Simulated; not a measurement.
# B2NH5 (SMILES BNB): BLYP/aug-cc-pVDZ

What is the electronic atomisation energy of B2NH5 at BLYP/aug-cc-pVDZ? 

Program for the calculation: unnamed code.

52 further runs of the same task are left out: 52 set aside as unsound or not needed.

## (1) The structure to begin with

B2NH5 has 8 atoms, charge 0, and is taken as a singlet. As SMILES, `BNB`. Geometry: relaxed at PBE0-D4/def2-TZVP.

Bond lengths: B1–N2 1.417 Å, N2–B3 1.417 Å, B1–H4 1.194 Å, B1–H5 1.197 Å, N2–H6 1.011 Å, B3–H7 1.197 Å, B3–H8 1.194 Å. Angles: B1–N2–B3 125.8°, B1–N2–H6 117.1°, B3–N2–H6 117.1°, N2–B1–H4 118.5°, N2–B1–H5 119.5°, N2–B3–H7 119.4°, N2–B3–H8 118.5°, H4–B1–H5 122.0°, H7–B3–H8 122.0°.

## (2) The energy at BLYP/aug-cc-pVDZ

The input, in.yaml:

```yaml
crystal:
  periodic: [false, false, false]
  atoms:
    - symbol: B
      position_ang: [-0.828200, 0.654900, -0.693300]
    - symbol: N
      position_ang: [0.260000, 0.377700, 0.170800]
    - symbol: B
      position_ang: [0.695200, -0.910900, 0.567700]
    - symbol: H
      position_ang: [-1.449400, -0.261400, -1.140100]
    - symbol: H
      position_ang: [-1.097800, 1.791200, -0.954100]
    - symbol: H
      position_ang: [0.771000, 1.169500, 0.536500]
    - symbol: H
      position_ang: [1.631600, -1.014200, 1.305600]
    - symbol: H
      position_ang: [0.109700, -1.864100, 0.150900]
basis:
  gaussian: {orbitals: aug-cc-pVDZ}
magnetization: {spin_polarized: false}
hamiltonian: {xc: {name: BLYP}}
accuracy: high
output: {orbitals: {seedname: orbitals}}
```

The run is started by

```
$ dft run in.yaml --threads 1 --pin off --max-ram 3480MiB --events-out events.jsonl --progress --plain --runs-dir runs
```

The program printed:

```text
Warning: RAYON_NUM_THREADS=1 ignored (pool sized by the plan → 1); use --threads N
Functional definition: BLYP
  name "BLYP"
  parameter beta = 0.0042
  parameter a = 0.04918
  parameter b = 0.132
  parameter c = 0.2533
  parameter d = 0.349
  exchange = b88_x(beta = beta)
  correlation = lyp_c(a = a, b = b, c = c, d = d)
2268 factors; integrals over basis functions are off by at most 2.9e-9 eV
mean field evaluation 1: about -2913.2379 eV, gradient 6.9e1 eV
mean field evaluation 2: about -2882.9029 eV, gradient 1.2e2 eV
mean field evaluation 4: about -2923.8015 eV, gradient 6.2e0 eV
mean field evaluation 8: about -2923.9138 eV, gradient 2.8e-2 eV
mean field evaluation 16: about -2923.9138 eV, gradient 1.7e-6 eV
mean field -2923.91382107 eV, -107.4518510242 hartree, gradient 2.3e-8 eV, S^2 0.000000; 0 other end points of the search recorded, 0 dependent functions left out
reference -2923.91389344 eV, -107.4518536839 hartree; 11, 11 occupied and 103, 103 virtual orbitals, 2268 factors
Total energy: -2923.91389344 eV, -107.4518536839 hartree
```

It took 8.4 s on 1 thread of Arm Neoverse V1, shared host; peak memory 0.32 GiB.

## (3) The B atom, same level

The input, in.yaml:

```yaml
crystal:
  periodic: [false, false, false]
  atoms:
    - {symbol: B, position_ang: [0.000000, 0.000000, 0.000000]}
basis:
  gaussian:
    orbitals: aug-cc-pVDZ
hamiltonian:
  xc: {name: BLYP}
accuracy: high
magnetization:
  spin_polarized: true
  initial_magnetization: 1
```

Run the same way, it converges to -24.64877 Eh (log not shown).

## (4) The H atom, same level

The input, molecule.yaml:

```yaml
crystal:
  periodic: [false, false, false]
  atoms:
    - symbol: H
      position_ang: [0.000000, 0.000000, 0.000000]
basis:
  gaussian: {orbitals: aug-cc-pVDZ}
magnetization: {spin_polarized: true, initial_magnetization: 1}
hamiltonian: {xc: {name: BLYP}}
accuracy: high
```

The run is started by

```
$ dft run molecule.yaml --threads 1 --pin off --max-ram 3480MiB --events-out events.jsonl --progress --plain --runs-dir runs
```

The program printed (excerpt; [...] marks lines left out):

```text
Warning: RAYON_NUM_THREADS=1 ignored (pool sized by the plan → 1); use --threads N
[... 9 set-up lines as earlier in the session ...]
42 factors; integrals over basis functions are off by at most 4.4e-8 eV
mean field evaluation 1: about -13.5180 eV, gradient 6.9e-1 eV
mean field evaluation 2: about -13.5252 eV, gradient 1.1e-1 eV
mean field evaluation 4: about -13.5242 eV, gradient 1.8e-3 eV
mean field evaluation 8: about -13.5242 eV, gradient 1.8e-9 eV
mean field -13.52420048 eV, -0.4970052007 hartree, gradient 1.8e-9 eV, S^2 0.750000; 0 other end points of the search recorded, 0 dependent functions left out
reference -13.52423757 eV, -0.4970065635 hartree; 1, 0 occupied and 8, 9 virtual orbitals, 42 factors
Total energy: -13.52423757 eV, -0.4970065635 hartree
```

Wall time 0.16 s (1 thread of Arm Neoverse V1, shared host).

## (5) The N atom

The input, in.yaml:

```yaml
crystal:
  periodic: [false, false, false]
  atoms:
    - symbol: "N"
      position_ang: [0.000000, 0.000000, 0.000000]
basis:
  gaussian: {orbitals: aug-cc-pVDZ}
hamiltonian: {xc: {name: BLYP}}
accuracy: high
magnetization: {spin_polarized: true, initial_magnetization: 3}
```

Run the same way, it converges to -54.57876 Eh (log not shown).

## (6) What came out

Level: BLYP/aug-cc-pVDZ.

| quantity | value |
| --- | --- |
| molecule: total energy | -107.45185 Eh |
| molecule: HOMO energy | -7.70 eV |
| molecule: LUMO energy | -2.26 eV |
| molecule: HOMO–LUMO gap | 5.43 eV |
| B atom: total energy | -24.64877 Eh |
| B atom: ⟨S²⟩ | 0.753 |
| H atom: total energy | -0.49701 Eh |
| H atom: ⟨S²⟩ | 0.750 |
| N atom: total energy | -54.57876 Eh |
| N atom: ⟨S²⟩ | 3.753 |
| electronic atomisation energy | 29.674 eV |

Taking the molecule apart into free atoms costs 29.67 eV (2863 kJ/mol), before zero-point energy and without spin-orbit coupling.
